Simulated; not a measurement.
**C6H7N (3-methylpyridine) at CCSD/6-31G(d) (spherical functions)**

What is the electronic atomisation energy of C6H7N (3-methylpyridine) at CCSD/6-31G* (spherical functions)? 

The results are computed with an electronic-structure code.

49 further runs of the same task are left out: 49 set aside as unsound or not needed. Runs told in other sessions of the task aren't counted.

**1. The system as given**

The species is C6H7N (14 atoms), meant as a singlet with charge 0. As SMILES, `Cc1cccnc1`. The coordinates come from a PBE0-D4/def2-TZVP relaxation.

Bond lengths: C1–C2 1.496 Å, C2–C3 1.390 Å, C3–C4 1.383 Å, C4–C5 1.387 Å, C5–N6 1.327 Å, C2–C7 1.391 Å, N6–C7 1.328 Å, C1–H8 1.093 Å, C1–H9 1.093 Å, C1–H10 1.091 Å, C3–H11 1.086 Å, C4–H12 1.084 Å, C5–H13 1.087 Å, C7–H14 1.088 Å. Some angles: C1–C2–C3 121.9°, C1–C2–C7 121.4°, C3–C2–C7 116.7°, C2–C3–C4 119.5°, C3–C4–C5 118.5°, C4–C5–N6 123.1°, C5–N6–C7 117.5°, C2–C7–N6 124.6°, C2–C1–H8 111.2°, C2–C1–H9 111.2°.

**2. The energy at CCSD/6-31G(d) (spherical functions)**

in.yaml

```yaml
crystal:
  periodic: [false, false, false]
  atoms:
    - {symbol: C, position_ang: [0.524950, -1.512410, 1.327200]}
    - {symbol: C, position_ang: [0.224560, -0.405030, 0.367760]}
    - {symbol: C, position_ang: [-1.070980, -0.129080, -0.055040]}
    - {symbol: C, position_ang: [-1.291690, 0.907450, -0.943280]}
    - {symbol: C, position_ang: [-0.202590, 1.643880, -1.386730]}
    - {symbol: "N", position_ang: [1.042560, 1.400960, -0.999040]}
    - {symbol: C, position_ang: [1.235050, 0.401840, -0.145980]}
    - {symbol: H, position_ang: [0.202320, -2.478600, 0.930130]}
    - {symbol: H, position_ang: [0.007360, -1.363200, 2.278590]}
    - {symbol: H, position_ang: [1.594470, -1.574950, 1.533780]}
    - {symbol: H, position_ang: [-1.901330, -0.725030, 0.311300]}
    - {symbol: H, position_ang: [-2.290600, 1.144890, -1.289580]}
    - {symbol: H, position_ang: [-0.339560, 2.465350, -2.084670]}
    - {symbol: H, position_ang: [2.265470, 0.223930, 0.155570]}
basis:
  gaussian: {orbitals: 6-31G_st_-spherical.json}
scf: {omitted_lower_state_checks: [cluster_reference, increment]}
correlation: {method: ccsd, frozen_orbitals: {C: 1, H: 0, "N": 1}}
accuracy: high
```

The basis set 6-31G* is read from a file made from the Basis Set Exchange's data (not shown).

On the command line:

```console
$ dft run in.yaml --threads 1 --pin off --max-ram 3480MiB --events-out events.jsonl --progress --plain --runs-dir runs
```

Output:

```text
Warning: RAYON_NUM_THREADS=1 ignored (pool sized by the plan → 1); use --threads N
Functional definition: HF
  name "HF"
  exchange = exact_x
  correlation = 0
these checks for a lower state are left out or cut short: cluster_reference, increment
2824 factors; integrals over basis functions are off by at most 5.3e-9 eV
mean field evaluation 1: about -7771.9297 eV, gradient 3.2e1 eV
mean field evaluation 2: about -7771.9342 eV, gradient 3.2e1 eV
mean field evaluation 4: about -7775.0817 eV, gradient 5.2e0 eV
mean field evaluation 8: about -7775.1528 eV, gradient 5.6e-4 eV
mean field -7775.15280712 eV, -285.7315954738 hartree, gradient 2.6e-8 eV, S^2 0.000000; 0 other end points of the search recorded, 0 dependent functions left out; unrestricted orbitals would lower it
7 core orbitals not correlated: weight in the atoms' cores, before any rotation towards them, 1.000 or more for the frozen orbitals, at most 0.000 for the correlated occupied ones
reference -7775.15280712 eV, -285.7315954738 hartree; 18, 18 occupied and 87, 87 virtual orbitals, 2824 factors
second order -24.76438083 eV of doubles, -0.00000000 eV of singles
cycle   1  -24.98880378 eV  change   -2.2e-1 eV  update   1.2e-1
cycle   2  -25.74881570 eV  change   -7.6e-1 eV  update   3.9e-2
cycle   3  -25.91487145 eV  change   -1.7e-1 eV  update   1.7e-2
cycle   4  -25.91924813 eV  change   -4.4e-3 eV  update   5.1e-3
cycle   5  -25.92194118 eV  change   -2.7e-3 eV  update   2.1e-3
cycle   6  -25.92183025 eV  change    1.1e-4 eV  update   5.4e-4
cycle   7  -25.92159827 eV  change    2.3e-4 eV  update   2.1e-4
cycle   8  -25.92162083 eV  change   -2.3e-5 eV  update   6.3e-5
cycle   9  -25.92160515 eV  change    1.6e-5 eV  update   2.6e-5
cycle  10  -25.92159200 eV  change    1.3e-5 eV  update   8.1e-6
cycle  11  -25.92159386 eV  change   -1.9e-6 eV  update   2.9e-6
cycle  12  -25.92159466 eV  change   -8.0e-7 eV  update   9.9e-7
cycle  13  -25.92159548 eV  change   -8.1e-7 eV  update   4.0e-7
cycle  14  -25.92159583 eV  change   -3.5e-7 eV  update   1.9e-7
cycle  15  -25.92159577 eV  change    5.7e-8 eV  update   1.1e-7
cycle  16  -25.92159576 eV  change    1.3e-8 eV  update   6.4e-8
cycle  17  -25.92159578 eV  change   -1.9e-8 eV  update   4.5e-8
cycle  18  -25.92159573 eV  change    4.3e-8 eV  update   3.0e-8
cycle  19  -25.92159623 eV  change   -4.9e-7 eV  update   1.7e-7
cycle  20  -25.92159617 eV  change    5.8e-8 eV  update   4.0e-8
cycle  21  -25.92159619 eV  change   -2.2e-8 eV  update   1.5e-8
cycle  22  -25.92159618 eV  change    9.5e-9 eV  update   6.6e-9
cycle  23  -25.92159617 eV  change    5.6e-9 eV  update   2.9e-9
cycle  24  -25.92159617 eV  change    2.3e-9 eV  update   1.2e-9
Total energy: -7801.07440329 eV, -286.6841965628 hartree
Checks for a lower state left out: cluster_reference, increment
```

It took 46 s on 1 thread of Intel Xeon Platinum 8259CL at 2.50GHz (Skylake/Cascade Lake), shared host; peak memory 1.2 GiB.

**3. The C atom**

run.yaml

```yaml
crystal:
  periodic: [false, false, false]
  atoms:
    - {symbol: C, position_ang: [0.000000, 0.000000, 0.000000]}
basis:
  gaussian: {orbitals: 6-31G_st_-spherical.json}
magnetization: {spin_polarized: true, initial_magnetization: 2}
accuracy: high
scf: {omitted_lower_state_checks: [cluster_reference, increment]}
correlation: {method: ccsd, frozen_orbitals: {C: 1}}
```

The basis set 6-31G* is read from a file made from the Basis Set Exchange's data (not shown).

Run the same way, it converges to -37.75036 Eh (log not shown).

**4. The H atom: a single-point energy at UHF/6-31G(d) (spherical functions)**

molecule.yaml

```yaml
basis:
  gaussian: {orbitals: "6-31G*"}
crystal:
  periodic: [false, false, false]
  atoms:
    - {symbol: H, position_ang: [0.000000, 0.000000, 0.000000]}
total_charge: 0
accuracy: high
magnetization: {spin_polarized: true, initial_magnetization: 1}
hamiltonian: {xc: hf}
```

Run the same way, it converges to -0.49823 Eh (log not shown).

**5. The N atom**

molecule.yaml

```yaml
crystal:
  periodic: [false, false, false]
  atoms:
    - {symbol: N, position_ang: [0.000000, 0.000000, 0.000000]}
basis:
  gaussian: {orbitals: 6-31G_st_-spherical.json}
accuracy: high
scf: {omitted_lower_state_checks: [cluster_reference, increment]}
magnetization: {spin_polarized: true, initial_magnetization: 3}
correlation: {method: ccsd, frozen_orbitals: {"N": 1}}
```

The basis set 6-31G* is read from a file made from the Basis Set Exchange's data (not shown).

Run the same way, it converges to -54.47149 Eh (log not shown).

**6. What came out**

At CCSD/6-31G* (spherical functions), 7 core orbitals frozen:

| quantity | value |
| --- | --- |
| molecule: total energy | -286.68420 Eh |
| molecule: correlation energy (7 core orbitals frozen) | -952.6 mEh |
| molecule: T1 diagnostic | 0.011 |
| C atom: total energy | -37.75036 Eh |
| C atom: correlation energy (1 core orbital frozen) | -69.8 mEh |
| C atom: ⟨S²⟩ of the reference determinant | 2.005 |
| C atom: T1 diagnostic | 0.006 |
| H atom: total energy | -0.49823 Eh |
| H atom: ⟨S²⟩ | 0.750 |
| N atom: total energy | -54.47149 Eh |
| N atom: correlation energy (1 core orbital frozen) | -86.5 mEh |
| N atom: ⟨S²⟩ of the reference determinant | 3.755 |
| N atom: T1 diagnostic | 0.004 |
| electronic atomisation energy | 60.489 eV |

Taking the molecule apart into free atoms costs 60.49 eV (1395 kcal/mol), before zero-point energy and without spin-orbit coupling. The restricted solution (molecule) is unstable to spin breaking: an unrestricted one lies lower.
